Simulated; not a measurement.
**Sn3Mo2: what a guessed cell relaxes into**

Where does this trial cell of Sn3Mo2 go when cell and atoms are let free?

Program: an electronic-structure code. Level of theory: DFT PBE, scalar-relativistic, plane waves, PAW. These are calculated values, not measurements.

## 1. The system as given

It takes space group Pm-3m (No. 221, cubic). The conventional cell has a = 5.020 Å, b = 5.020 Å, c = 5.020 Å, α = 90.00°, β = 90.00°, γ = 90.00°. Sn (site symmetry 4/mmm) has 2 Mo at 2.51 Å as nearest neighbours. Mo (site symmetry m-3m) is surrounded by 6 Sn at 2.51 Å. Mo (site symmetry m-3m) is surrounded by 12 Sn at 3.55 Å.

Structure file:

```cif
data_structure
_symmetry_space_group_name_H-M 'P 1'
_symmetry_Int_Tables_number 1
_cell_length_a 5.0195
_cell_length_b 5.0195
_cell_length_c 5.0195
_cell_angle_alpha 90.000
_cell_angle_beta 90.000
_cell_angle_gamma 90.000
_cell_volume 126.47
loop_
_atom_site_label
_atom_site_type_symbol
_atom_site_fract_x
_atom_site_fract_y
_atom_site_fract_z
_atom_site_occupancy
Sn1 Sn 0.50000 0.00000 0.00000 1
Sn2 Sn 0.00000 0.50000 0.00000 1
Sn3 Sn 0.00000 0.00000 0.50000 1
Mo1 Mo 0.00000 0.00000 0.00000 1
Mo2 Mo 0.50000 0.50000 0.50000 1
```

The cell is invented: random cell by space group and Wyckoff sites (Pm-3m, No. 221). Lengths come from tabulated atomic sizes and are only a guess.

## 2. Probe: one point on a coarse mesh

Contents of input.yaml:

```yaml
crystal:
  lattice:
    - [5.01952584, 0.0, 0.0]
    - [0.0, 5.01952584, 0.0]
    - [0.0, 0.0, 5.01952584]
  atoms:
    - { symbol: Sn, position: [0.5, 0.0, 0.0] }
    - { symbol: Sn, position: [0.0, 0.5, 0.0] }
    - { symbol: Sn, position: [0.0, 0.0, 0.5] }
    - { symbol: Mo, position: [0.0, 0.0, 0.0] }
    - { symbol: Mo, position: [0.5, 0.5, 0.5] }
basis:
  ecutwfc: 420
kpoints:
  mp_grid: { grid: [4, 4, 4] }
hamiltonian:
  xc: pbe
scf:
  occupations: { method: gaussian, width: 0.1 }
  lower_state_search: "off"
output:
  forces: true
  stress: true
  eigenvalues: true
```

The run is started by

```sh
$ dft run input.yaml --threads 1 --pin off --max-ram 2560MiB --backend cpu --events-out ev --progress --plain --runs-dir out
```

What it wrote, shortened:

```text
Warning: RAYON_NUM_THREADS=1 ignored (pool sized by the plan → 1); use --threads N
[...]
Pseudopotentials: kind: paw
Pseudopotential: Sn, paw, valence charge 14, recommended cutoff 420 eV (normal), Sn.paw
Pseudopotential: Mo, paw, valence charge 14, recommended cutoff 420 eV (normal), Mo.paw
Functional definition: PBE
[...]
Crystal: 5 atoms, lattice volume = 126.470 Å³
Basis set: ecut = 420 eV, 2517 PW (Γ), exchange–correlation on 72×72×72 points (8 copies of the dense FFT grid, shifted against one another)
Bands: 42, of which v1, the nominal top of the filled ones, is band 35 counted from 1 (34 counted from 0)
Symmetry: 48 space group operations
Space group: Pm-3m (ITA 221), of the structure as read, at distance tolerance 5.0e-5 Å
[...]
SCF converged after 7 iterations
Free energy (F): -27977.095922 eV
[...]
E sigma→0 (E₀):  -27977.054094 eV
Entropy (-TS):   -0.083657 eV (-16.731 meV/atom)
Fermi energy:    11.806932 eV
[...]
--- Forces (eV/Å), atoms counted from 1 ---
  atom   1  Sn     0.00000000    -0.00000000     0.00000000
  atom   2  Sn     0.00000000    -0.00000000     0.00000000
  atom   3  Sn     0.00000000     0.00000000    -0.00000000
  atom   4  Mo    -0.00000000     0.00000000     0.00000000
  atom   5  Mo     0.00000000    -0.00000000     0.00000000
[...]
--- Stress (GPa, compression-positive) ---
        5.750933       0.000000       0.000000
        0.000000       5.750933       0.000000
        0.000000       0.000000       5.750933
  P = ⅓ Tr σ = 5.7509 GPa (57.509 kbar)
--- Band table (eV; the first three rows and the last of 10) ---
[...]
```

It took 3.5 s on 1 thread of Intel Xeon Platinum 8259CL at 2.50GHz (Skylake/Cascade Lake), shared host; peak memory 0.42 GiB.

From the probe: pressure 5.8 GPa, largest force 0.00 eV/Å, gap on this mesh none (metal). A guess like this is first relaxed loosely on the coarse mesh.

## 3. Rough relaxation on the coarse mesh

input.yaml, as its differences from that of step 2:

```diff
@@ -24 +24,6 @@
   eigenvalues: true
+relax:
+  adjacent_minimum: "off"
+  f_tol: 0.04
+  max_steps: 70
+  cell: { stress_tol: 0.4 }
```

The run is started by

```sh
$ dft run input.yaml --threads 1 --pin off --max-ram 2560MiB --backend cpu --events-out ev --progress --plain --runs-dir out
```

What it wrote:

```text
Warning: RAYON_NUM_THREADS=1 ignored (pool sized by the plan → 1); use --threads N
Engine: dft, x86_64-unknown-linux-gnu
[... 4 set-up lines as earlier in the session ...]
  parameter kappa = 0.804
  parameter beta = 0.06672455060314922
  exchange = pbe_x(kappa = kappa, mu = beta*pi^2/3)
  correlation = pbe_c(beta = beta)
Crystal: 5 atoms, lattice volume = 126.470 Å³
Basis set: ecut = 420 eV, 2517 PW (Γ), exchange–correlation on 72×72×72 points (8 copies of the dense FFT grid, shifted against one another)
Bands: 42, of which v1, the nominal top of the filled ones, is band 35 counted from 1 (34 counted from 0)
[... 2 set-up lines as earlier in the session ...]
k-points: 10 of 64
Non-local potential: Sn, projectors of the file, l = 0: 2, l = 1: 2, l = 2: 2, l = 3: 2
Non-local potential: Mo, projectors of the file, l = 0: 3, l = 1: 2, l = 2: 2, l = 3: 1
PAW form: soft (Blöchl's): semilocal exchange-correlation on the pseudo side does not see the compensation charge
PAW one-centre angular grid: Sn, 590 points (default); XC on 64 Gauss nodes
PAW one-centre angular grid: Mo, 590 points (default); XC on 64 Gauss nodes
Initial density: superposition of atomic densities (neutral atoms: chi_scale 0, normalization atom), corrected by the library's trained network
Initial wavefunctions: pseudopotential atomic-orbital guess
Functional: x = pbe(κ = 0.804, μ = 0.2195149727645171), c = pbe(β = 0.06672455060314922)
SCF iter   1: F=—  HF=-27977.177908 eV  |F-HF|=—  |Δ(HF+E_count)|=         —  Δρ=2.28e-2  dr2=1.87e0  ethr=1.77e-3  ⟨swp⟩=6.5  Hψ=1599  notcnv=0
preconditioner: auto → Kerker (q_TF=auto, 2.472 Å⁻¹)  [metal: Δε(μ)=0.035 eV  Ē_g=14.688 eV  σ=0.100 eV  W_gap=0.19  n_scr=26 (ndim 8)  ℏωp=24.3 eV  f_vac=0.000  D(μ)=13.94/eV (n_scr^D=178)]
SCF iter   2: F=—  HF=-27977.112481 eV  |F-HF|=—  |Δ(HF+E_count)|=   6.54e-2  Δρ=1.05e-2  dr2=3.88e-1  ethr=1.77e-3  ⟨swp⟩=1.0  Hψ=500  notcnv=0  defer=1
SCF iter   3: F=—  HF=-27977.095811 eV  |F-HF|=—  |Δ(HF+E_count)|=   1.67e-2  Δρ=1.17e-3  dr2=2.35e-3  ethr=5.55e-4  ⟨swp⟩=1.1  Hψ=416  notcnv=0  defer=1
SCF iter   4: F=—  HF=-27977.095924 eV  |F-HF|=—  |Δ(HF+E_count)|=   1.13e-4  Δρ=2.46e-4  dr2=1.42e-4  ethr=3.35e-6  ⟨swp⟩=2.0  Hψ=533  notcnv=0  defer=1
SCF iter   5: F=—  HF=-27977.095918 eV  |F-HF|=—  |Δ(HF+E_count)|=   5.64e-6  Δρ=8.40e-5  dr2=1.58e-5  ethr=2.03e-7  ⟨swp⟩=1.8  Hψ=446  notcnv=0  defer=1
SCF iter   6: F=—  HF=-27977.095922 eV  |F-HF|=—  |Δ(HF+E_count)|=   3.94e-6  Δρ=3.00e-5  dr2=2.40e-6  ethr=2.26e-8  ⟨swp⟩=2.5  Hψ=702  notcnv=0  defer=1
SCF iter   7: F=-27977.095922 eV  HF=-27977.095922 eV  |F-HF|=2.39e-8  |Δ(HF+E_count)|=   1.53e-7  Δρ=7.57e-6  dr2=8.84e-8  ethr=1.43e-10  ⟨swp⟩=6.3  Hψ=1965  notcnv=0
SCF 1 converged in 7 iterations: F = -27977.095922 eV  dr2 = 8.84e-8
relax step   1: F+E_penalty+E_count = -27977.09592242 eV  Δ(F+E_penalty+E_count) = +0.000e0 eV  max|allowed force component| = 3.245e-29 eV/Å  Δτ_max = 0.0000 Å  P = +5.751 GPa  Ω = 126.470 Å³  (7 SCF iters, dr2 threshold 1.00e-7 eV, accepted)
Crystal: 5 atoms, lattice volume = 140.208 Å³
Basis set: ecut = 420 eV, 2777 PW (Γ), exchange–correlation on 72×72×72 points (8 copies of the dense FFT grid, shifted against one another)
Initial density: handed on by an earlier stage of this run
Initial wavefunctions: those handed on with the density
SCF iter   1: F=—  HF=-27977.376307 eV  |F-HF|=—  |Δ(HF+E_count)|=         —  Δρ=2.59e-2  dr2=3.44e0  ethr=3.10e-3  ⟨swp⟩=7.6  Hψ=1624  notcnv=0
preconditioner: auto → Kerker (q_TF=auto, 2.430 Å⁻¹)  [metal: Δε(μ)=0.053 eV  Ē_g=14.465 eV  σ=0.100 eV  W_gap=0.28  n_scr=32 (ndim 8)  ℏωp=23.0 eV  f_vac=0.000  D(μ)=15.41/eV (n_scr^D=202)]
SCF iter   2: F=—  HF=-27977.257732 eV  |F-HF|=—  |Δ(HF+E_count)|=   1.19e-1  Δρ=1.18e-2  dr2=7.41e-1  ethr=3.10e-3  ⟨swp⟩=1.0  Hψ=500  notcnv=0
SCF iter   3: F=—  HF=-27977.225734 eV  |F-HF|=—  |Δ(HF+E_count)|=   3.20e-2  Δρ=1.94e-3  dr2=3.06e-3  ethr=1.06e-3  ⟨swp⟩=1.3  Hψ=489  notcnv=0  defer=1
SCF iter   4: F=—  HF=-27977.226750 eV  |F-HF|=—  |Δ(HF+E_count)|=   1.02e-3  Δρ=3.76e-4  dr2=2.38e-4  ethr=4.37e-6  ⟨swp⟩=2.7  Hψ=741  notcnv=0  defer=1
SCF iter   5: F=—  HF=-27977.226786 eV  |F-HF|=—  |Δ(HF+E_count)|=   3.60e-5  Δρ=1.23e-4  dr2=2.21e-5  ethr=3.39e-7  ⟨swp⟩=2.0  Hψ=635  notcnv=0  defer=1
SCF iter   6: F=—  HF=-27977.226799 eV  |F-HF|=—  |Δ(HF+E_count)|=   1.23e-5  Δρ=6.90e-5  dr2=6.52e-6  ethr=3.16e-8  ⟨swp⟩=2.0  Hψ=506  notcnv=0  defer=1
SCF iter   7: F=-27977.226801 eV  HF=-27977.226801 eV  |F-HF|=1.59e-8  |Δ(HF+E_count)|=   2.45e-6  Δρ=1.03e-5  dr2=2.00e-7  ethr=7.14e-10  ⟨swp⟩=6.5  Hψ=1670  notcnv=0
SCF 2 converged in 7 iterations: F = -27977.226801 eV  dr2 = 2.00e-7
relax step   2: F+E_penalty+E_count = -27977.22680112 eV  Δ(F+E_penalty+E_count) = -1.309e-1 eV  max|allowed force component| = 6.225e-30 eV/Å  Δτ_max = 0.0000 Å  P = -1.900 GPa  Ω = 140.208 Å³  energy of the carried Pulay correction = -4.228e-3 eV  (7 SCF iters, dr2 threshold 5.00e-7 eV, accepted)
Crystal: 5 atoms, lattice volume = 136.525 Å³
Basis set: ecut = 420 eV, 2721 PW (Γ), exchange–correlation on 72×72×72 points (8 copies of the dense FFT grid, shifted against one another)
iter 1 solved again at ethr=2.98e-4 eV; its pass at ethr=3.10e-3 eV (dr2=2.09e-1 eV) is discarded
SCF iter   1: F=—  HF=-27977.261627 eV  |F-HF|=—  |Δ(HF+E_count)|=         —  Δρ=6.64e-3  dr2=2.09e-1  ethr=2.98e-4  ⟨swp⟩=1.0  Hψ=1957  notcnv=0
preconditioner: auto → Kerker (q_TF=auto, 2.441 Å⁻¹)  [metal: Δε(μ)=0.007 eV  Ē_g=14.626 eV  σ=0.100 eV  W_gap=0.04  n_scr=32 (ndim 8)  ℏωp=23.4 eV  f_vac=0.000  D(μ)=19.86/eV (n_scr^D=304)]
SCF iter   2: F=—  HF=-27977.255179 eV  |F-HF|=—  |Δ(HF+E_count)|=   6.45e-3  Δρ=3.29e-3  dr2=5.57e-2  ethr=2.98e-4  ⟨swp⟩=1.0  Hψ=420  notcnv=0
SCF iter   3: F=—  HF=-27977.252886 eV  |F-HF|=—  |Δ(HF+E_count)|=   2.29e-3  Δρ=5.31e-4  dr2=6.56e-4  ethr=7.96e-5  ⟨swp⟩=1.1  Hψ=421  notcnv=0
SCF iter   4: F=—  HF=-27977.252939 eV  |F-HF|=—  |Δ(HF+E_count)|=   5.35e-5  Δρ=8.10e-5  dr2=1.05e-5  ethr=9.38e-7  ⟨swp⟩=1.7  Hψ=441  notcnv=0
SCF iter   5: F=—  HF=-27977.252991 eV  |F-HF|=—  |Δ(HF+E_count)|=   5.19e-5  Δρ=1.74e-5  dr2=3.31e-7  ethr=1.50e-8  ⟨swp⟩=2.0  Hψ=525  notcnv=0
SCF iter   6: F=-27977.252992 eV  HF=-27977.252992 eV  |F-HF|=2.00e-8  |Δ(HF+E_count)|=   2.14e-7  Δρ=4.00e-6  dr2=4.02e-8  ethr=4.73e-10  ⟨swp⟩=3.1  Hψ=1691  notcnv=0
the search or the solves at the SCF's close seem to have found levels that the self-consistency loop had missed (the run counts 1). By its estimate they hold under 1e-12 electrons; where the run keeps them, the occupations were computed again with them
SCF 3 converged in 6 iterations: F = -27977.252992 eV  dr2 = 4.02e-8
relax step   3: F+E_penalty+E_count = -27977.25299155 eV  Δ(F+E_penalty+E_count) = -2.619e-2 eV  max|allowed force component| = 3.115e-29 eV/Å  Δτ_max = 0.0000 Å  P = -0.243 GPa  Ω = 136.525 Å³  energy of the carried Pulay correction = -3.138e-3 eV  (6 SCF iters, dr2 threshold 5.00e-7 eV, accepted)
Initial wavefunctions: pseudopotential atomic-orbital guess (no wavefunctions were taken with the density)
iter 1 solved again at ethr=5.45e-7 eV; its pass at ethr=3.10e-3 eV (dr2=3.82e-4 eV) is discarded
SCF iter   1: F=—  HF=-27977.255716 eV  |F-HF|=—  |Δ(HF+E_count)|=         —  Δρ=1.46e-4  dr2=3.41e-6  ethr=5.45e-7  ⟨swp⟩=3.0  Hψ=2588  notcnv=0
preconditioner: auto → Kerker (q_TF=auto, 2.441 Å⁻¹)  [metal: Δε(μ)=0.005 eV  Ē_g=14.559 eV  σ=0.100 eV  W_gap=0.03  n_scr=32 (ndim 8)  ℏωp=23.4 eV  f_vac=0.000  D(μ)=19.00/eV (n_scr^D=256)]
SCF iter   2: F=—  HF=-27977.255874 eV  |F-HF|=—  |Δ(HF+E_count)|=   1.58e-4  Δρ=7.46e-5  dr2=1.01e-6  ethr=4.88e-9  ⟨swp⟩=2.0  Hψ=679  notcnv=0
SCF iter   3: F=—  HF=-27977.255911 eV  |F-HF|=—  |Δ(HF+E_count)|=   3.63e-5  Δρ=1.05e-5  dr2=4.20e-8  ethr=1.44e-9  ⟨swp⟩=2.5  Hψ=742  notcnv=0
iter 4 did not close the SCF: its close was put off for the readings that it lacked (scf_convergence_deferred on its scf_iter line)
SCF iter   4: F=-27977.255911 eV  HF=-27977.255911 eV  |F-HF|=2.26e-9  |Δ(HF+E_count)|=   4.66e-7  Δρ=1.63e-6  dr2=2.49e-9  ethr=6.00e-11  ⟨swp⟩=2.2  Hψ=583  notcnv=0
iter 5 did not close the SCF: its close was put off for the readings that it lacked (scf_convergence_deferred on its scf_iter line)
SCF iter   5: F=-27977.255911 eV  HF=-27977.255911 eV  |F-HF|=1.42e-10  |Δ(HF+E_count)|=   2.53e-9  Δρ=4.45e-7  dr2=2.91e-10  ethr=3.55e-12  ⟨swp⟩=2.6  Hψ=738  notcnv=0
SCF iter   6: F=-27977.255911 eV  HF=-27977.255911 eV  |F-HF|=7.28e-12  |Δ(HF+E_count)|=  1.71e-10  Δρ=1.32e-7  dr2=4.01e-11  ethr=1.00e-12  ⟨swp⟩=2.7  Hψ=1246  notcnv=0
SCF 4 converged in 6 iterations: F = -27977.255911 eV  dr2 = 4.01e-11
relax step   4: F+E_penalty+E_count = -27977.25591098 eV  Δ(F+E_penalty+E_count) = -2.919e-3 eV  max|allowed force component| = 1.004e-29 eV/Å  Δτ_max = 0.0000 Å  P = -0.249 GPa  Ω = 136.525 Å³  stress off target by 2.49e-1 GPa  SCF on the basis re-selected at this cell (its energy is not comparable with the rows above)  (6 SCF iters)
basis re-selected at this cell: Δ(F+E_penalty+E_count) = -2.919e-3 eV, ΔP = -0.006 GPa vs the last step (what re-selecting the basis moved, of the pressure what is left beyond the Pulay correction that the steps carried, after the strain that the cell walked since its last selection, with what the two solves' SCF thresholds leave and, on support functions, any second-order correction that the steps lacked; it is no measure of the basis error at this ecutwfc). This SCF's stress stands 2.49e-1 GPa from its target on what of the cell is left free (relax.cell.stress_tol is 4.00e-1 GPa) and its largest allowed force component is 1.00e-29 eV/Å (relax.f_tol is 4.00e-2 eV/Å): within both
SCF converged after 6 iterations
Free energy (F): -27977.255911 eV
Harris-Foulkes:  -27977.255911 eV  (|F-HF|=7.28e-12)
Internal energy: -27977.160903 eV  (E = F + TS)
E sigma→0 (E₀):  -27977.208407 eV
Entropy (-TS):   -0.095008 eV (-19.002 meV/atom)
Fermi energy:    10.634890 eV
--- Per-component energies (eV) ---
  E_band       = -635.767079
  E_kinetic    = 1440.369540
  E_local      = -5603.456712  (includes V_loc(G=0)·N_el)
  E_nonlocal   = 197.082449
  E_hartree    = 2713.388211
  E_xc         = -1507.763336
  E_vxc        = -736.955600  (∫ρ·V_xc dr)
  E_paw        = -18815.856014  (= ΣΔE_a)
  E_vpaw       = -1359.583153  (= ΣTr[D̂ρ^β])
  E_aug_tail   = 0.000068  (compensation charges beyond the density's cutoff)
  E_ewald      = -6400.925109
  E_smearing   = -0.095008  (= −TS)
  E_closure    = 0.000000  (closes the sum)
  Σ components = -27977.255911   (vs F -27977.255911, Δ=0.00e0)
--- Forces (eV/Å), atoms counted from 1 ---
  atom   1  Sn     0.00000000    -0.00000000    -0.00000000
  atom   2  Sn     0.00000000    -0.00000000    -0.00000000
  atom   3  Sn     0.00000000    -0.00000000     0.00000000
  atom   4  Mo    -0.00000000    -0.00000000     0.00000000
  atom   5  Mo     0.00000000     0.00000000     0.00000000
  max |Σ_I F_I| component: 2.09e-29 eV/Å
--- Stress (GPa, compression-positive) ---
       -0.248977      -0.000000      -0.000000
       -0.000000      -0.248977       0.000000
       -0.000000       0.000000      -0.248977
  P = ⅓ Tr σ = -0.2490 GPa (-2.490 kbar)
--- Band table (eV; the first three rows and the last of 10) ---
  k-point 0: bands = ["-50.2142", "-49.8987", "-24.3000", "-24.3000", "-24.3000", "-24.1214", "-24.1214", "-24.1214", "-10.8638", "-10.8529", "-10.8529", "-10.8376", "-10.8376", "-10.8344", "-10.8344", "-10.8344", "-10.8026", "-10.8026", "-10.8026", "-10.7804", "-10.6914", "-10.6914", "-10.6914", "1.0066", "4.0264", "4.0264", "8.1484", "8.1484", "8.1484", "9.6151", "9.6151", "9.6151", "10.1850", "10.1850", "10.6919", "10.6919", "10.6919", "11.0406", "12.1898", "12.1898", "12.1898", "13.0521"]
  k-point 1: bands = ["-50.2142", "-49.8984", "-24.3002", "-24.3000", "-24.3000", "-24.1332", "-24.1217", "-24.1217", "-10.8600", "-10.8522", "-10.8380", "-10.8305", "-10.8297", "-10.8256", "-10.8256", "-10.8103", "-10.8072", "-10.7912", "-10.7912", "-10.7874", "-10.7082", "-10.7082", "-10.6914", "1.3294", "3.7045", "4.0993", "7.6673", "8.1911", "8.1911", "9.0995", "9.0995", "9.5745", "9.7125", "10.2621", "10.5633", "10.9334", "10.9505", "10.9505", "12.5688", "12.7240", "12.8417", "12.8417"]
  k-point 2: bands = ["-50.2142", "-49.8981", "-24.3004", "-24.2999", "-24.2999", "-24.1450", "-24.1221", "-24.1221", "-10.8594", "-10.8516", "-10.8371", "-10.8207", "-10.8207", "-10.8191", "-10.8187", "-10.8182", "-10.7986", "-10.7658", "-10.7538", "-10.7538", "-10.7469", "-10.7469", "-10.6914", "1.8546", "3.1175", "4.1780", "7.6485", "8.4526", "8.4526", "8.4810", "8.4810", "9.1117", "9.5285", "9.8514", "10.3933", "10.7013", "11.2879", "11.2879", "12.8496", "12.8627", "12.8627", "12.9532"]
  k-point 9: bands = ["-50.2142", "-49.8970", "-24.3003", "-24.3003", "-24.3003", "-24.1463", "-24.1463", "-24.1463", "-10.8439", "-10.8312", "-10.8312", "-10.8312", "-10.8070", "-10.8070", "-10.7662", "-10.7662", "-10.7662", "-10.7562", "-10.7562", "-10.7562", "-10.7228", "-10.7228", "-10.7228", "3.8330", "3.8330", "3.8330", "6.0713", "6.8103", "6.8103", "6.8103", "7.9719", "7.9719", "10.2261", "10.6503", "10.6503", "10.8773", "10.8773", "10.8773", "11.6596", "11.6596", "11.6596", "15.1298"]
--- Relaxed structure (3 steps of the walk, 3 accepted, 1 SCFs on fresh bases) ---
  F+E_penalty+E_count = -27977.25591098 eV   max|allowed force component| = 1.004e-29 eV/Å   (the final SCF, on the basis selected at the relaxed cell)
  cell:  # Å, volume = 136.5251 Å³
    - [5.149173549970015, -7.222237291452134e-35, -6.419766481290786e-34]
    - [-7.222237291452134e-35, 5.149173549970015, 0.0]
    - [-5.135813185032629e-34, 0.0, 5.149173549970015]
  atoms:
    - { symbol: Sn, position: [0.5, -1.1900311470720926e-35, -1.648657760423557e-36] }
    - { symbol: Sn, position: [-1.5986984340585904e-37, 0.5, -1.6486577604308383e-36] }
    - { symbol: Sn, position: [-3.357266712155519e-36, 2.487974438466447e-36, 0.5] }
    - { symbol: Mo, position: [-6.554663580929903e-36, 5.285696698584417e-36, 4.995932607738046e-38] }
    - { symbol: Mo, position: [0.5, 0.5, 0.5] }
```

Run time: 17 s. Hardware: 1 thread of Intel Xeon Platinum 8259CL at 2.50GHz (Skylake/Cascade Lake), shared host; peak memory 0.47 GiB.

Relaxation path:

```
step  energy from step 1 (eV/cell)  largest force component (eV/Å)  pressure (GPa)  volume (Å³)
   1                        0.0000                          0.0000            5.75       126.47
   2                       -0.1309                          0.0000           -1.90       140.21
   3                       -0.1571                          0.0000           -0.24       136.53
   4                       -0.1600                          0.0000           -0.25       136.53
```

Step 1 is the start. Step 4 repeats the geometry before it on a plane-wave basis chosen anew for that cell, so its energy need not be comparable with the rows above.

|  | before | after | change |
| --- | --- | --- | --- |
| a (Å) | 5.020 | 5.149 | +2.6 % |
| b (Å) | 5.020 | 5.149 | +2.6 % |
| c (Å) | 5.020 | 5.149 | +2.6 % |
| volume (Å³/atom) | 25.29 | 27.31 | +8.0 % |
| shortest distance (Å) | 2.510 | 2.575 | +2.6 % |
| space group (0.01 Å) | Pm-3m | Pm-3m | same |

Forces and stress were held to the start's 48 operations: a distortion of lower symmetry was not tested.

## 4. Spin check on a coarse mesh

Contents of input.yaml:

```yaml
crystal:
  lattice:
    - [5.14917355, 0.0, 0.0]
    - [0.0, 5.14917355, 0.0]
    - [0.0, 0.0, 5.14917355]
  atoms:
    - { symbol: Sn, position: [0.5, 0.0, 0.0] }
    - { symbol: Sn, position: [0.0, 0.5, 0.0] }
    - { symbol: Sn, position: [0.0, 0.0, 0.5] }
    - { symbol: Mo, position: [0.0, 0.0, 0.0], spin: 1.0 }
    - { symbol: Mo, position: [0.5, 0.5, 0.5], spin: 1.0 }
basis:
  ecutwfc: 420
kpoints:
  mp_grid: { grid: [4, 4, 4] }
hamiltonian:
  xc: pbe
scf:
  occupations: { method: gaussian, width: 0.1 }
  lower_state_search: "off"
output:
  forces: true
  stress: true
  eigenvalues: true
  populations: true
magnetization:
  spin_polarized: true
```

The run is started by

```sh
$ dft run input.yaml --threads 1 --pin off --max-ram 2560MiB --backend cpu --events-out ev --progress --plain --runs-dir out
```

What it wrote, shortened:

```text
[...]
SCF converged after 16 iterations
Magnetization: 5.2643 μB (37.6321 up, 32.3679 down)
Absolute magnetization: 5.4270 μB (∫|ρ↑−ρ↓|, with the PAW one-centre terms)
Spin contamination: 0.1298 ħ² per cell (⟨S²⟩ above its minimum at these occupations)
[...]
       -0.000000       3.453289       0.000000
        0.000000       0.000000       3.453289
  P = ⅓ Tr σ = 3.4533 GPa (34.533 kbar)
--- Band table (eV; the first three rows and the last of 20) ---
[...]
--- Löwdin populations: 5 sites ---
  site symbol       q [e]    m [muB]
     0     Sn     13.9170    -0.0122
     1     Sn     13.9170    -0.0122
     2     Sn     13.9170    -0.0122
     3     Mo     14.3754     0.6143
     4     Mo     13.6940     4.6581
  spilling = 0.002566 (of n_electrons = 70.000000)
```

Run time: 12 s. Hardware: 1 thread of Intel Xeon Platinum 8259CL at 2.50GHz (Skylake/Cascade Lake), shared host; peak memory 0.49 GiB.

Site by site:

```csv
atom,moment in the atom's sphere (μB),Löwdin electrons
Sn1,0.01,13.92
Sn2,0.01,13.92
Sn3,0.01,13.92
Mo4,0.47,14.38
Mo5,4.14,13.69
```

The Löwdin counts miss 0.18 of the 70 electrons, which the atomic orbitals do not span, so they are no charges.

The same cell is solved with trial moments on Mo. The largest site moment that stays is 4.14 μB and the cell's total 5.26 μB. The workflow keeps spin only above 0.25 μB on a site, so spin is kept from here on.

[end of part 1 of 3]
